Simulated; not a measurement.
# Sr3Bi: from a guess to a relaxed structure, part 2 of 2

Where does this trial cell of Sr3Bi go when cell and atoms are let free?

DFT PBE, scalar-relativistic, plane waves, PAW. The steps go on from the part before.

### 4 Final relaxation

The end of the coarse run is made exact in the group found at a tolerance of 0.06 Å and reduced to its primitive cell.

input.yaml reads:

```yaml
crystal:
  lattice:
    - [0.0, 4.4010541164, 4.4010541164]
    - [4.4010541164, 0.0, 4.4010541164]
    - [4.4010541164, 4.4010541164, 0.0]
  atoms:
    - { symbol: Sr, position: [0.25, 0.25, 0.25] }
    - { symbol: Sr, position: [0.75, 0.75, 0.75] }
    - { symbol: Sr, position: [0.0, 0.0, 0.0] }
    - { symbol: Bi, position: [0.5, 0.5, 0.5] }
basis:
  ecutwfc: 420
kpoints:
  mp_grid: { grid: [10, 10, 10] }
hamiltonian:
  xc: pbe
scf:
  occupations: { method: gaussian, width: 0.1 }
output:
  forces: true
  stress: true
  eigenvalues: true
  write_density: true
  write_potential: true
  elf: true
  volumetric_format: npy
relax:
  adjacent_minimum: "off"
  f_tol: 0.01
  max_steps: 80
  cell: { stress_tol: 0.05 }
```

Command:

```sh
$ dft run input.yaml --threads 1 --pin off --max-ram 2560MiB --backend cpu --events-out ev --progress --plain --runs-dir out
```

What it wrote:

```text
Warning: RAYON_NUM_THREADS=1 ignored (pool sized by the plan → 1); use --threads N
Engine: dft, aarch64-unknown-linux-gnu
Pseudopotentials: kind: paw
Pseudopotential: Sr, paw, valence charge 10, recommended cutoff 420 eV (normal), Sr.paw
Pseudopotential: Bi, paw, valence charge 15, recommended cutoff 420 eV (normal), Bi.paw
Functional definition: PBE
  parameter kappa = 0.804
  parameter beta = 0.06672455060314922
  exchange = pbe_x(kappa = kappa, mu = beta*pi^2/3)
  correlation = pbe_c(beta = beta)
Crystal: 4 atoms, lattice volume = 170.490 Å³
Basis set: ecut = 420 eV, 3383 PW (Γ), exchange–correlation on 90×90×90 points (8 copies of the dense FFT grid, shifted against one another)
Bands: 27, of which v1, the nominal top of the filled ones, is band 23 counted from 1 (22 counted from 0)
Symmetry: 48 space group operations
Space group: Fm-3m (ITA 225), of the structure as read, at distance tolerance 5.5e-5 Å
k-points: 47 of 1000
Non-local potential: Sr, projectors of the file, l = 0: 3, l = 1: 2, l = 2: 2
Non-local potential: Bi, projectors of the file, l = 0: 2, l = 1: 2, l = 2: 2, l = 3: 2
PAW form: soft (Blöchl's): semilocal exchange-correlation on the pseudo side does not see the compensation charge
PAW one-centre angular grid: Sr, 110 points (default); XC on 64 Gauss nodes
PAW one-centre angular grid: Bi, 590 points (default); XC on 64 Gauss nodes
Initial density: superposition of atomic densities (neutral atoms: chi_scale 0, normalization atom), corrected by the library's trained network
Initial wavefunctions: pseudopotential atomic-orbital guess
Functional: x = pbe(κ = 0.804, μ = 0.2195149727645171), c = pbe(β = 0.06672455060314922)
SCF iter   1: F=—  HF=-23030.273364 eV  |F-HF|=—  |Δ(HF+E_count)|=         —  Δρ=1.86e-3  dr2=2.02e-2  ethr=1.77e-3  ⟨swp⟩=10.3  Hψ=6764  notcnv=0
preconditioner: auto → Kerker (q_TF=auto, 2.185 Å⁻¹)  [metal: Δε(μ)=0.013 eV  Ē_g=2.525 eV  σ=0.100 eV  W_gap=0.07  n_scr=26 (ndim 8)  ℏωp=8.5 eV  f_vac=0.000  D(μ)=4.74/eV (n_scr^D=26)]
SCF iter   2: F=—  HF=-23030.272070 eV  |F-HF|=—  |Δ(HF+E_count)|=   1.29e-3  Δρ=1.21e-3  dr2=9.67e-3  ethr=4.48e-5  ⟨swp⟩=1.9  Hψ=2083  notcnv=0
SCF iter   3: F=—  HF=-23030.270644 eV  |F-HF|=—  |Δ(HF+E_count)|=   1.43e-3  Δρ=3.83e-4  dr2=3.34e-4  ethr=2.15e-5  ⟨swp⟩=2.0  Hψ=1549  notcnv=0
SCF iter   4: F=—  HF=-23030.270587 eV  |F-HF|=—  |Δ(HF+E_count)|=   5.68e-5  Δρ=1.34e-4  dr2=5.24e-5  ethr=7.42e-7  ⟨swp⟩=2.0  Hψ=2215  notcnv=0
SCF iter   5: F=—  HF=-23030.270696 eV  |F-HF|=—  |Δ(HF+E_count)|=   1.09e-4  Δρ=4.76e-5  dr2=9.13e-6  ethr=1.17e-7  ⟨swp⟩=2.0  Hψ=1469  notcnv=0
SCF iter   6: F=—  HF=-23030.270696 eV  |F-HF|=—  |Δ(HF+E_count)|=   1.36e-7  Δρ=2.00e-5  dr2=1.13e-6  ethr=2.03e-8  ⟨swp⟩=2.1  Hψ=1574  notcnv=0
SCF iter   7: F=-23030.270696 eV  HF=-23030.270696 eV  |F-HF|=7.58e-8  |Δ(HF+E_count)|=   2.15e-7  Δρ=6.57e-6  dr2=9.14e-8  ethr=2.22e-10  ⟨swp⟩=12.2  Hψ=11399  notcnv=0
SCF 1 converged in 7 iterations: F = -23030.270696 eV  dr2 = 9.14e-8
relax step   1: F+E_penalty+E_count = -23030.27069554 eV  Δ(F+E_penalty+E_count) = +0.000e0 eV  max|allowed force component| = 2.891e-18 eV/Å  Δτ_max = 0.0000 Å  P = -0.060 GPa  Ω = 170.490 Å³  (7 SCF iters, dr2 threshold 1.00e-7 eV, accepted)
Crystal: 4 atoms, lattice volume = 170.191 Å³
Initial density: handed on by an earlier stage of this run
Initial wavefunctions: those handed on with the density
iter 1 solved again at ethr=6.11e-8 eV; its pass at ethr=3.10e-3 eV (dr2=2.75e-5 eV) is discarded
SCF iter   1: F=—  HF=-23030.270697 eV  |F-HF|=—  |Δ(HF+E_count)|=         —  Δρ=7.34e-5  dr2=3.82e-5  ethr=6.11e-8  ⟨swp⟩=3.5  Hψ=7667  notcnv=0
preconditioner: auto → Kerker (q_TF=auto, 2.186 Å⁻¹)  [metal: Δε(μ)=0.010 eV  Ē_g=2.562 eV  σ=0.100 eV  W_gap=0.06  n_scr=26 (ndim 8)  ℏωp=8.5 eV  f_vac=0.000  D(μ)=4.75/eV (n_scr^D=26)]
SCF iter   2: F=—  HF=-23030.270686 eV  |F-HF|=—  |Δ(HF+E_count)|=   1.09e-5  Δρ=4.06e-5  dr2=1.15e-5  ethr=6.11e-8  ⟨swp⟩=2.0  Hψ=1454  notcnv=0
SCF iter   3: F=—  HF=-23030.270685 eV  |F-HF|=—  |Δ(HF+E_count)|=   8.86e-7  Δρ=8.21e-6  dr2=2.46e-7  ethr=2.55e-8  ⟨swp⟩=2.0  Hψ=1496  notcnv=0
SCF iter   4: F=—  HF=-23030.270798 eV  |F-HF|=—  |Δ(HF+E_count)|=   1.13e-4  Δρ=3.16e-6  dr2=2.52e-8  ethr=5.47e-10  ⟨swp⟩=3.1  Hψ=1782  notcnv=0
SCF iter   5: F=-23030.270798 eV  HF=-23030.270798 eV  |F-HF|=7.06e-10  |Δ(HF+E_count)|=  3.17e-10  Δρ=6.37e-7  dr2=1.69e-9  ethr=2.01e-11  ⟨swp⟩=9.6  Hψ=8407  notcnv=0
SCF 2 converged in 5 iterations: F = -23030.270798 eV  dr2 = 1.69e-9
relax step   2: F+E_penalty+E_count = -23030.27079841 eV  Δ(F+E_penalty+E_count) = -1.029e-4 eV  max|allowed force component| = 5.638e-17 eV/Å  Δτ_max = 0.0000 Å  P = -0.034 GPa  Ω = 170.191 Å³  energy of the carried Pulay correction = +1.452e-5 eV  (5 SCF iters, dr2 threshold 9.06e-9 eV, accepted)
Initial wavefunctions: pseudopotential atomic-orbital guess (no wavefunctions were taken with the density)
iter 1 solved again at ethr=5.81e-7 eV; its pass at ethr=3.10e-3 eV (dr2=2.62e-4 eV) is discarded
SCF iter   1: F=—  HF=-23030.270699 eV  |F-HF|=—  |Δ(HF+E_count)|=         —  Δρ=2.30e-6  dr2=7.33e-9  ethr=5.81e-7  ⟨swp⟩=4.1  Hψ=10973  notcnv=0
eigensolver tolerance schedule: the retry pair's looser diagonalisation over-reported the residual by 35690.37 of it (diagonalisation noise at an unbounded share of the residual, at the tolerance the schedule requests for it); recorded, not acted on — ethr = c·dr2/N_el stays at c = 1.0e-1
preconditioner: auto → Kerker (q_TF=auto, 2.186 Å⁻¹)  [metal: Δε(μ)=0.010 eV  Ē_g=2.563 eV  σ=0.100 eV  W_gap=0.06  n_scr=26 (ndim 8)  ℏωp=8.5 eV  f_vac=0.000  D(μ)=4.75/eV (n_scr^D=26)]
SCF iter   2: F=—  HF=-23030.270786 eV  |F-HF|=—  |Δ(HF+E_count)|=   8.77e-5  Δρ=9.51e-7  dr2=2.37e-9  ethr=1.63e-11  ⟨swp⟩=4.9  Hψ=4454  notcnv=0
SCF iter   3: F=—  HF=-23030.270786 eV  |F-HF|=—  |Δ(HF+E_count)|=  1.78e-10  Δρ=6.77e-7  dr2=1.26e-9  ethr=5.27e-12  ⟨swp⟩=1.0  Hψ=1269  notcnv=0
SCF iter   4: F=—  HF=-23030.270786 eV  |F-HF|=—  |Δ(HF+E_count)|=  2.40e-10  Δρ=3.36e-7  dr2=1.49e-10  ethr=2.81e-12  ⟨swp⟩=2.0  Hψ=2298  notcnv=0
SCF iter   5: F=—  HF=-23030.270786 eV  |F-HF|=—  |Δ(HF+E_count)|=  2.55e-11  Δρ=2.25e-7  dr2=8.10e-11  ethr=1.00e-12  ⟨swp⟩=1.0  Hψ=1269  notcnv=0
SCF iter   6: F=-23030.270786 eV  HF=-23030.270786 eV  |F-HF|=2.91e-11  |Δ(HF+E_count)|=  1.09e-11  Δρ=1.28e-7  dr2=3.27e-11  ethr=1.00e-12  ⟨swp⟩=6.3  Hψ=6224  notcnv=0
SCF 3 converged in 6 iterations: F = -23030.270786 eV  dr2 = 3.27e-11
relax step   3: F+E_penalty+E_count = -23030.27078642 eV  Δ(F+E_penalty+E_count) = +1.199e-5 eV  max|allowed force component| = 6.245e-17 eV/Å  Δτ_max = 0.0000 Å  P = -0.034 GPa  Ω = 170.191 Å³  stress off target by 3.42e-2 GPa  SCF on the basis re-selected at this cell (its energy is not comparable with the rows above)  (6 SCF iters)
basis re-selected at this cell: Δ(F+E_penalty+E_count) = +1.199e-5 eV, ΔP = +0.000 GPa vs the last step (what re-selecting the basis moved, of the pressure what is left beyond the Pulay correction that the steps carried, after the strain that the cell walked since its last selection, with what the two solves' SCF thresholds leave and, on support functions, any second-order correction that the steps lacked; it is no measure of the basis error at this ecutwfc). This SCF's stress stands 3.42e-2 GPa from its target on what of the cell is left free (relax.cell.stress_tol is 5.00e-2 GPa) and its largest allowed force component is 6.25e-17 eV/Å (relax.f_tol is 1.00e-2 eV/Å): within both
SCF converged after 6 iterations
Free energy (F): -23030.270786 eV
Harris-Foulkes:  -23030.270786 eV  (|F-HF|=2.91e-11)
Internal energy: -23030.247016 eV  (E = F + TS)
E sigma→0 (E₀):  -23030.258901 eV
Entropy (-TS):   -0.023770 eV (-5.943 meV/atom)
Fermi energy:    7.488659 eV
--- Per-component energies (eV) ---
  E_band       = -480.864185
  E_kinetic    = 1030.373364
  E_local      = -3836.318628  (includes V_loc(G=0)·N_el)
  E_nonlocal   = 1166.743420
  E_hartree    = 1095.733973
  E_xc         = -666.610797
  E_vxc        = -624.414916  (∫ρ·V_xc dr)
  E_paw        = -18747.841538  (= ΣΔE_a)
  E_vpaw       = -408.714912  (= ΣTr[D̂ρ^β])
  E_aug_tail   = -0.000446  (compensation charges beyond the density's cutoff)
  E_ewald      = -3072.326363
  E_smearing   = -0.023770  (= −TS)
  E_closure    = 0.000000  (closes the sum)
  Σ components = -23030.270786   (vs F -23030.270786, Δ=0.00e0)
--- Forces (eV/Å), atoms counted from 1 ---
  atom   1  Sr    -0.00000000    -0.00000000    -0.00000000
  atom   2  Sr     0.00000000     0.00000000     0.00000000
  atom   3  Sr    -0.00000000     0.00000000    -0.00000000
  atom   4  Bi     0.00000000    -0.00000000     0.00000000
  max |Σ_I F_I| component: 4.92e-18 eV/Å
--- Stress (GPa, compression-positive) ---
       -0.034168      -0.000000      -0.000000
       -0.000000      -0.034168      -0.000000
       -0.000000      -0.000000      -0.034168
  P = ⅓ Tr σ = -0.0342 GPa (-0.342 kbar)
--- Band table (eV; the first three rows and the last of 47) ---
  k-point 0: bands = ["-29.2599", "-29.0481", "-29.0427", "-15.0740", "-15.0740", "-15.0740", "-15.0613", "-15.0613", "-11.3248", "-11.3248", "-11.3248", "-11.0931", "-11.0931", "-11.0931", "-10.9861", "-10.9861", "-10.9861", "-3.0266", "4.9917", "5.5165", "5.5165", "5.5165", "7.2982", "7.2982", "8.2320", "8.2320", "8.2320"]
  k-point 1: bands = ["-29.2596", "-29.0482", "-29.0429", "-15.0740", "-15.0740", "-15.0739", "-15.0613", "-15.0613", "-11.3271", "-11.3271", "-11.3264", "-11.0902", "-11.0902", "-11.0861", "-10.9927", "-10.9867", "-10.9867", "-3.0167", "4.7210", "5.5038", "5.5038", "5.8957", "7.3665", "7.3665", "8.1155", "8.2315", "8.2315"]
  k-point 2: bands = ["-29.2588", "-29.0483", "-29.0436", "-15.0739", "-15.0739", "-15.0736", "-15.0613", "-15.0613", "-11.3330", "-11.3330", "-11.3294", "-11.0828", "-11.0828", "-11.0688", "-11.0103", "-10.9884", "-10.9884", "-2.9913", "4.4137", "5.4746", "5.4746", "6.4575", "7.5487", "7.5487", "7.9352", "8.2369", "8.2369"]
  k-point 46: bands = ["-29.2558", "-29.0480", "-29.0470", "-15.0734", "-15.0732", "-15.0731", "-15.0613", "-15.0612", "-11.3797", "-11.3464", "-11.3179", "-11.1107", "-11.0195", "-11.0169", "-11.0151", "-11.0121", "-11.0106", "-2.9069", "4.5890", "4.9230", "5.2494", "6.5877", "7.5139", "8.0724", "8.6260", "8.6968", "8.7668"]
--- Relaxed structure (2 steps of the walk, 2 accepted, 1 SCFs on fresh bases) ---
  F+E_penalty+E_count = -23030.27078642 eV   max|allowed force component| = 6.245e-17 eV/Å   (the final SCF, on the basis selected at the relaxed cell)
  cell:  # Å, volume = 170.1907 Å³
    - [3.5428758666227146e-35, 4.398473241907188, 4.398473241907188]
    - [4.398473241907188, 6.488637823140478e-35, 4.398473241907188]
    - [4.398473241907188, 4.398473241907188, 3.423453084601724e-35]
  atoms:
    - { symbol: Sr, position: [0.24999999999999997, 0.24999999999999997, 0.24999999999999997] }
    - { symbol: Sr, position: [0.7499999999999999, 0.7499999999999999, 0.7499999999999999] }
    - { symbol: Sr, position: [3.27635084430218e-36, -1.2250703156955974e-36, -3.2193708296186645e-36] }
    - { symbol: Bi, position: [0.49999999999999994, 0.49999999999999994, 0.49999999999999994] }
```

Run time: 37 s. Hardware: 1 thread of Arm Neoverse V1, shared host; peak memory 0.51 GiB.

The steps of the relaxation:

```
step  E - E(step 1) (eV/cell)  largest force component (eV/Å)  pressure (GPa)  volume (Å³)
   1                   0.0000                          0.0000           -0.06       170.49
   2                  -0.0001                          0.0000           -0.03       170.19
   3                  -0.0001                          0.0000           -0.03       170.19
```

Step 1 is the start. Step 3 repeats the geometry before it on a plane-wave basis chosen anew for that cell, so its energy need not be comparable with the rows above.

Lengths and angles in the start's conventional setting:

|  | before | after | change |
| --- | --- | --- | --- |
| a (Å) | 8.802 | 8.797 | -0.1 % |
| b (Å) | 8.802 | 8.797 | -0.1 % |
| c (Å) | 8.802 | 8.797 | -0.1 % |
| volume (Å³/atom) | 42.62 | 42.55 | -0.2 % |
| shortest distance (Å) | 3.811 | 3.809 | -0.1 % |
| space group (0.01 Å) | Fm-3m | Fm-3m | same |

Forces and stress were held to the start's 48 operations: a distortion of lower symmetry was not tested.

The maps below are laid out on this run's own conventional cell (a, b, c = 8.797, 8.797, 8.797 Å).

Density in a lattice plane of the grid's cell (edges 8.80 and 8.80 Å, at 0.000 of the third edge), which holds Sr and Bi.

Ten even steps from '0' (0.04 e/Å³) to '9' (8.20 e/Å³):
```
321000000014641000000012
100000000001110000000000
000000000000000000000000
000000000000000000000000
000000000000000000000000
000000000000000000000000
000000000000000000000000
110000000000100000000001
641000000012321000000014
972000000023132000000027
641000000012321000000014
110000000000100000000001
000000000000000000000000
000000000000000000000000
000000000000000000000000
000000000000000000000000
000000000000000000000000
100000000001110000000000
321000000014641000000012
132000000027972000000023
```
Columns run along the first of these edges and rows up along the second, over one cell in 24 and 20 even steps from the bottom left corner. Atoms in the plane (fractional): Sr at (0.00, 0.00), Sr at (0.50, 0.50), Bi at (0.00, 0.50), Bi at (0.50, 0.00).

ELF in the same plane.

Ten even steps from '0' (0.00) to '9' (0.85):
```
799412455552125555421499
984113445555455554431148
111134344555555544343111
223343333455555433334332
444433233444444433233444
555433334332223343333455
555544343111111134344555
455554431148984113445555
125555421499799412455552
414555421595059512455541
125555421499799412455552
455554431148984113445555
555544343111111134344555
555433334332223343333455
444433233444444433233444
223343333455555433334332
111134344555555544343111
984113445555455554431148
799412455552125555421499
059512455541414555421595
```
Columns run along the first of these edges and rows up along the second, over one cell in 24 and 20 even steps from the bottom left corner. Atoms in the plane (fractional): Sr at (0.00, 0.00), Sr at (0.50, 0.50), Bi at (0.00, 0.50), Bi at (0.50, 0.00).

Both are smooth fields of the valence electrons: close to the nuclei they are not physical.

Outside the cores ELF peaks at 0.50 beside Bi, off the lines to its neighbours, 1.5 Å from Bi.

### 5 Summary of results

What follows sums up all 2 parts. Changes of volume or cell count from the first structure of part 1.

| quantity | value |
| --- | --- |
| symmetry at the end (tolerance 0.05 Å) | space group Fm-3m (No. 225) |
| conventional cell | a = 8.797 Å, b = 8.797 Å, c = 8.797 Å, α = 90.00°, β = 90.00°, γ = 90.00° |
| volume | 42.55 Å³/atom |
| energy over the elements | -0.26 eV/atom |
| gap on the mesh | none (metal) |

**Reading.** The space group Fm-3m (No. 225) is kept, and the volume per atom shrinks by 21.4 % from the first guess. A negative formation energy is needed for stability but isn't enough; other structures and compounds were not set against it here. No finished test with a distortion of lower symmetry is shown, so the end may be a saddle point. Spin-orbit coupling is left out for Bi.
